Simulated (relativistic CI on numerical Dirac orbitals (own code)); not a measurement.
**Xe⁺: one ion under different settings**

How much do the settings matter for Xe⁺? One ion, several inputs.

Method: Dirac-Coulomb-Breit CI, KLI orbitals optimised for each configuration, model QED (radiative potential, 1s self-energy scaled to tabulated hydrogen-like ionisation energies), numerical settings as typed. Code: relativistic CI on numerical Dirac orbitals (own code) version 3.

### Step 1. The atom as given

| Property | Result |
| --- | --- |
| ion | Xe⁺ (Xe II) |
| nuclear charge | 54 |
| electrons | 53 |
| isotope | A = 132 |

### Step 2. The usual input

Input settings:

```ini
atom Xe  Z=54  charge=1  electrons=53
nucleus A=132  rms_radius_fm=4.7859
hamiltonian dirac-coulomb  breit=on  qed=on  c_scale=1
orbitals kli  potential=per-configuration
slater_scale 1
correlation none
mixing on
grid step=0.0125 r_max=100.6
scf mixing=0.4 start=green max_iterations=150 tolerance=2e-08 node_fill=0.05
configurations
  [Kr] 4d10 5s2 5p5
  [Kr] 4d10 5s2 5p4 5d
end
```

Started as:

```
$ python run_levels.py task.json out
```

One command runs all members of the session, one after another, from task.json.

Main fields of the result record, rounded:

```text
{
  "status": "converged",
  "levels [i, E_cm, J2, conf, term, w_term, w_jj]": [
    [0, 0, 3, "5p5", "2P*", 1, 1],
    [1, 10757.503, 1, "5p5", "2P*", 1, 1],
    [2, 90204.05, 7, "5p4 5d", "4D", 0.8526, 0.6712],
    [3, 90367.856, 5, "5p4 5d", "4D", 0.8348, 0.5775],
    [4, 91229.154, 3, "5p4 5d", "4D", 0.7775, 0.7705],
    [5, 92462.056, 1, "5p4 5d", "4D", 0.7049, 0.4331],
    [6, 95101.492, 9, "5p4 5d", "4F", 0.8968, 0.9191],
    [7, 98295.294, 7, "5p4 5d", "4F", 0.4876, 0.758],
    [8, 100572.46, 1, "5p4 5d", "4P", 0.7911, 0.4427],
    [9, 101760.3, 1, "5p4 5d", "2P", 0.6217, 0.6729],
    [10, 102237.35, 3, "5p4 5d", "4P", 0.5918, 0.4507],
    [11, 102849.04, 5, "5p4 5d", "4F", 0.8697, 0.5748],
    [12, 103913.79, 3, "5p4 5d", "4F", 0.867, 0.4469],
    [13, 104776.33, 7, "5p4 5d", "2F", 0.4666, 0.7911],
    "... 16 more rows left out ..."
  ],
  "total_energy [Ha]": -7436.8456917,
  "n_levels_all": 30,
  "overlap": 8.72051e-12,
  "scf_iterations": [11, 12],
  "orbital_energies [Ha]": {"1s": -1261.5, "2s": -196.746, "2p1/2": -184.809, "2p3/2": -172.913, "3s": -40.7695, "3p1/2": -35.8252, "3p3/2": -33.5572, "3d3/2": -24.8856, "3d5/2": -24.407, "4s": -7.75874, "4p1/2": -6.00989, "4p3/2": -5.56404, "4d3/2": -2.73778, "4d5/2": -2.66594, "5s": -1.21663, "5p1/2": -0.813727, "5p3/2": -0.764781},
  "configurations [conf, odd, states, E_av_Ha, breit_Ha, qed_Ha]": [
    ["5p5", 1, 6, -7446.445149, 5.77, 3.846],
    ["5p4 5d", 0, 150, -7445.957339, 5.769, 3.846]
  ],
  "scf_steps of the first configuration [iteration, E_Ha, residual, outer_eigenvalue_Ha]": [
    [1, -7440.501203, 1.28, -0.9253],
    [2, -7445.668063, 0.501, -0.7548],
    [3, -7446.376658, 0.163, -0.7374],
    [4, -7446.445151, 0.0145, -0.7681],
    [5, -7446.443591, 0.016, -0.7583],
    [6, -7446.444852, 0.00416, -0.7626],
    [7, -7446.445162, 0.000273, -0.7649],
    [8, -7446.445146, 2.36e-05, -0.7648],
    [9, -7446.445149, 7.03e-07, -0.7648],
    [10, -7446.445149, 3.15e-07, -0.7648],
    [11, -7446.445149, 7.48e-09, -0.7648]
  ]
}
```

It took 0.17 s on 1 thread of Neoverse-V2, shared host.

### Step 3. Speed-of-light factor 0.8

The settings differ from step 2 so:

```diff
@@ -2,3 +2,3 @@
 nucleus A=132  rms_radius_fm=4.7859
-hamiltonian dirac-coulomb  breit=on  qed=on  c_scale=1
+hamiltonian dirac-coulomb  breit=on  qed=on  c_scale=0.8
 orbitals kli  potential=per-configuration
```

Results of the run:

```text
{
  "status": "converged",
  "levels [i, E_cm, J2, conf, term, w_term]": [
    [0, 0, 3, "5p5", "2P*", 1],
    [1, 18001.501, 1, "5p5", "2P*", 1],
    [2, 90674.787, 7, "5p4 5d", "4D", 0.7477],
    [3, 90763.895, 5, "5p4 5d", "4D", 0.7348],
    [4, 91564.018, 3, "5p4 5d", "4D", 0.6179],
    [5, 92851.839, 1, "5p4 5d", "4D", 0.4458],
    [6, 94514.958, 9, "5p4 5d", "4F", 0.8385],
    [7, 97826.927, 7, "5p4 5d", "2F", 0.4923],
    "... 22 more rows left out ..."
  ],
  "total_energy [Ha]": -7569.716995,
  "n_levels_all": 30,
  "overlap": 8.27581e-12,
  "scf_iterations": [11, 12],
  "orbital_energies [Ha]": {"1s": -1294.9, "2s": -205.148, "2p1/2": -192.481, "2p3/2": -172.751, "3s": -42.5425, "3p1/2": -37.3562, "3p3/2": -33.5778, "3d3/2": -24.8083, "3d5/2": -24.0615, "4s": -8.11694, "4p1/2": -6.28735, "4p3/2": -5.54373, "4d3/2": -2.69859, "4d5/2": -2.58713, "5s": -1.25982, "5p1/2": -0.836483, "5p3/2": -0.75493},
  "configurations [conf, odd, states, E_av_Ha, breit_Ha, qed_Ha]": [
    ["5p5", 1, 6, -7583.829424, 9.262, 4.877],
    ["5p4 5d", 0, 150, -7583.334443, 9.261, 4.878]
  ],
  "scf_steps of the first configuration [iteration, E_Ha, residual, outer_eigenvalue_Ha]": [
    [1, -7575.916656, 1.48, -0.945],
    [2, -7582.781995, 0.587, -0.7488],
    [3, -7583.733329, 0.191, -0.7271],
    [4, -7583.829183, 0.0175, -0.7597],
    [5, -7583.826999, 0.0207, -0.7471],
    [6, -7583.829049, 0.00482, -0.7525],
    [7, -7583.829445, 0.000381, -0.7551],
    [8, -7583.829419, 4.36e-05, -0.7549],
    [9, -7583.829425, 2.79e-06, -0.7549],
    [10, -7583.829425, 6.17e-07, -0.7549],
    [11, -7583.829424, 1.02e-08, -0.7549]
  ]
}
```

Run time: 0.17 s. Hardware: 1 thread of Neoverse-V2, shared host.

A changed speed of light describes a fictitious ion. The QED potentials keep the true α.

### Step 4. Slater scale 0.5, tolerance 1e-06, speed-of-light factor 10

Input settings:

```ini
atom Xe  Z=54  charge=1  electrons=53
nucleus A=132  rms_radius_fm=4.7859
hamiltonian dirac-coulomb  breit=on  qed=on  c_scale=10
orbitals kli  potential=per-configuration
slater_scale 0.5
correlation none
mixing on
grid step=0.0125 r_max=100.6
scf mixing=0.4 start=green max_iterations=150 tolerance=1e-06 node_fill=0.05
configurations
  [Kr] 4d10 5s2 5p5
  [Kr] 4d10 5s2 5p4 5d
end
```

Results of the run:

```text
{
  "status": "converged",
  "levels [i, E_cm, J2, conf, term, w_term]": [
    [0, 0, 3, "5p5", "2P*", 1],
    [1, 97.630574, 1, "5p5", "2P*", 1],
    [2, 95707.336, 7, "5p4 5d", "4D", 0.9999],
    [3, 95718.786, 5, "5p4 5d", "4D", 0.9999],
    [4, 95727.48, 3, "5p4 5d", "4D", 0.9999],
    [5, 95732.906, 1, "5p4 5d", "4D", 1],
    [6, 99444.561, 9, "5p4 5d", "4F", 0.9999],
    [7, 99478.662, 7, "5p4 5d", "4F", 0.9999],
    "... 22 more rows left out ..."
  ],
  "total_energy [Ha]": -7231.2227052,
  "n_levels_all": 30,
  "overlap": 1.27994e-11,
  "scf_iterations": [10, 10],
  "orbital_energies [Ha]": {"1s": -1210.07, "2s": -184.02, "2p1/2": -173.153, "2p3/2": -173.045, "3s": -38.0817, "3p1/2": -33.5017, "3p3/2": -33.4812, "3d3/2": -24.9817, "3d5/2": -24.977, "4s": -7.22054, "4p1/2": -5.5941, "4p3/2": -5.59009, "4d3/2": -2.79908, "4d5/2": -2.79836, "5s": -1.15308, "5p1/2": -0.780285, "5p3/2": -0.779842},
  "configurations [conf, odd, states, E_av_Ha, breit_Ha, qed_Ha]": [
    ["5p5", 1, 6, -7233.575222, 0.05532, 2.297],
    ["5p4 5d", 0, 150, -7233.09893, 0.05531, 2.297]
  ],
  "scf_steps of the first configuration [iteration, E_Ha, residual, outer_eigenvalue_Ha]": [
    [1, -7230.186073, 0.954, -0.8928],
    [2, -7233.141967, 0.369, -0.764],
    [3, -7233.539898, 0.121, -0.7537],
    [4, -7233.575327, 0.0102, -0.781],
    [5, -7233.574626, 0.00852, -0.776],
    [6, -7233.575027, 0.00311, -0.7781],
    [7, -7233.575227, 0.000161, -0.7799],
    [8, -7233.575224, 6.73e-05, -0.7799],
    [9, -7233.575222, 1.41e-06, -0.7798],
    [10, -7233.575222, 1.17e-07, -0.7798]
  ]
}
```

It took 0.16 s on 1 thread of Neoverse-V2, shared host.

With a scaled speed of light this is not the real ion; the QED potentials keep the true α and change only through the orbitals.

### Step 5. Iteration limit 30

Input settings:

```ini
atom Xe  Z=54  charge=1  electrons=53
nucleus A=132  rms_radius_fm=4.7859
hamiltonian dirac-coulomb  breit=on  qed=on  c_scale=1
orbitals kli  potential=per-configuration
slater_scale 1
correlation none
mixing on
grid step=0.0125 r_max=100.6
scf mixing=0.4 start=green max_iterations=30 tolerance=2e-08 node_fill=0.05
configurations
  [Kr] 4d10 5s2 5p5
  [Kr] 4d10 5s2 5p4 5d
end
```

Results of the run:

```text
{
  "status": "converged",
  "levels [i, E_cm, J2, conf, term, w_term]": [
    [0, 0, 3, "5p5", "2P*", 1],
    [1, 10757.503, 1, "5p5", "2P*", 1],
    [2, 90204.05, 7, "5p4 5d", "4D", 0.8526],
    [3, 90367.856, 5, "5p4 5d", "4D", 0.8348],
    [4, 91229.154, 3, "5p4 5d", "4D", 0.7775],
    [5, 92462.056, 1, "5p4 5d", "4D", 0.7049],
    [6, 95101.492, 9, "5p4 5d", "4F", 0.8968],
    [7, 98295.294, 7, "5p4 5d", "4F", 0.4876],
    "... 22 more rows left out ..."
  ],
  "total_energy [Ha]": -7436.8456917,
  "n_levels_all": 30,
  "overlap": 8.72051e-12,
  "scf_iterations": [11, 12],
  "orbital_energies [Ha]": {"1s": -1261.5, "2s": -196.746, "2p1/2": -184.809, "2p3/2": -172.913, "3s": -40.7695, "3p1/2": -35.8252, "3p3/2": -33.5572, "3d3/2": -24.8856, "3d5/2": -24.407, "4s": -7.75874, "4p1/2": -6.00989, "4p3/2": -5.56404, "4d3/2": -2.73778, "4d5/2": -2.66594, "5s": -1.21663, "5p1/2": -0.813727, "5p3/2": -0.764781},
  "configurations [conf, odd, states, E_av_Ha, breit_Ha, qed_Ha]": [
    ["5p5", 1, 6, -7446.445149, 5.77, 3.846],
    ["5p4 5d", 0, 150, -7445.957339, 5.769, 3.846]
  ],
  "scf_steps of the first configuration [iteration, E_Ha, residual, outer_eigenvalue_Ha]": [
    [1, -7440.501203, 1.28, -0.9253],
    [2, -7445.668063, 0.501, -0.7548],
    [3, -7446.376658, 0.163, -0.7374],
    [4, -7446.445151, 0.0145, -0.7681],
    [5, -7446.443591, 0.016, -0.7583],
    [6, -7446.444852, 0.00416, -0.7626],
    [7, -7446.445162, 0.000273, -0.7649],
    [8, -7446.445146, 2.36e-05, -0.7648],
    [9, -7446.445149, 7.03e-07, -0.7648],
    [10, -7446.445149, 3.15e-07, -0.7648],
    [11, -7446.445149, 7.48e-09, -0.7648]
  ]
}
```

Run time: 0.16 s. Hardware: 1 thread of Neoverse-V2, shared host.

### Step 6. Potential mixing 0.1

The settings differ from step 5 so:

```diff
@@ -8,3 +8,3 @@
 grid step=0.0125 r_max=100.6
-scf mixing=0.4 start=green max_iterations=30 tolerance=2e-08 node_fill=0.05
+scf mixing=0.1 start=green max_iterations=150 tolerance=2e-08 node_fill=0.05
 configurations
```

Results of the run:

```text
{
  "status": "converged",
  "levels [i, E_cm, J2, conf, term, w_term]": [
    [0, 0, 3, "5p5", "2P*", 1],
    [1, 10757.503, 1, "5p5", "2P*", 1],
    [2, 90204.05, 7, "5p4 5d", "4D", 0.8526],
    [3, 90367.855, 5, "5p4 5d", "4D", 0.8348],
    [4, 91229.154, 3, "5p4 5d", "4D", 0.7775],
    [5, 92462.055, 1, "5p4 5d", "4D", 0.7049],
    [6, 95101.491, 9, "5p4 5d", "4F", 0.8968],
    [7, 98295.294, 7, "5p4 5d", "4F", 0.4876],
    "... 22 more rows left out ..."
  ],
  "total_energy [Ha]": -7436.8456917,
  "n_levels_all": 30,
  "overlap": 8.72029e-12,
  "scf_iterations": [14, 14],
  "orbital_energies [Ha]": {"1s": -1261.5, "2s": -196.746, "2p1/2": -184.809, "2p3/2": -172.913, "3s": -40.7695, "3p1/2": -35.8252, "3p3/2": -33.5572, "3d3/2": -24.8856, "3d5/2": -24.407, "4s": -7.75874, "4p1/2": -6.00989, "4p3/2": -5.56404, "4d3/2": -2.73778, "4d5/2": -2.66594, "5s": -1.21663, "5p1/2": -0.813727, "5p3/2": -0.764781},
  "configurations [conf, odd, states, E_av_Ha, breit_Ha, qed_Ha]": [
    ["5p5", 1, 6, -7446.445149, 5.77, 3.846],
    ["5p4 5d", 0, 150, -7445.957339, 5.769, 3.846]
  ],
  "scf_steps of the first configuration [iteration, E_Ha, residual, outer_eigenvalue_Ha]": [
    [1, -7440.501203, 1.28, -0.9253],
    [2, -7442.282839, 1.09, -0.8781],
    [3, -7446.248118, 0.25, -0.7112],
    [4, -7446.32008, 0.199, -0.7915],
    [5, -7446.443162, 0.0427, -0.779],
    [6, -7446.444148, 0.0108, -0.7594],
    [7, -7446.444475, 0.00864, -0.7602],
    [8, -7446.445157, 0.00033, -0.765],
    [9, -7446.445152, 0.000222, -0.7649],
    [10, -7446.445149, 3.17e-06, -0.7648],
    [11, -7446.445149, 1.91e-06, -0.7648],
    [12, -7446.445149, 3.47e-08, -0.7648],
    [13, -7446.445149, 2.65e-08, -0.7648],
    [14, -7446.445149, 7.26e-10, -0.7648]
  ]
}
```

Wall time 0.18 s (1 thread of Neoverse-V2, shared host).

### Step 7. Comparison

| setting | total energy less usual (Ha) | largest shift of a level among the lowest eight of both runs, same label and place (cm⁻¹) | SCF iterations | time | lowest level | kind of change |
| --- | --- | --- | --- | --- | --- | --- |
| usual | 0 | 0 | 23 | 0.17 s | 5p5 2P°3/2 | - |
| speed-of-light factor 0.8 | -133 | 7240 | 23 | 0.17 s | 5p5 2P°3/2 | unphysical constant |
| Slater scale 0.5, tolerance 1e-06, speed-of-light factor 10 | 206 | 10700 | 20 | 0.16 s | 5p5 2P°3/2 | unphysical constant |
| iteration limit 30 | 0 | 0 | 23 | 0.16 s | 5p5 2P°3/2 | numerical |
| potential mixing 0.1 | 0 | 0 | 28 | 0.18 s | 5p5 2P°3/2 | numerical |

### Step 8. Summary of results

| quantity | value |
| --- | --- |
| lowest level, usual settings | 5p5 2P°3/2 |
| total energy | -7436.8457 Ha |
| first excitation | 10757.5 cm⁻¹ |

In words: Among the runs whose levels can be followed, they move most under «Slater scale 0.5, tolerance 1e-06, speed-of-light factor 10» (unphysical constant), by up to 10700 cm⁻¹. No visible change in the result comes from «iteration limit 30» or «potential mixing 0.1». Only the listed configurations are in the model. Near neutrality, missing correlation can shift configurations against each other by thousands of cm⁻¹.
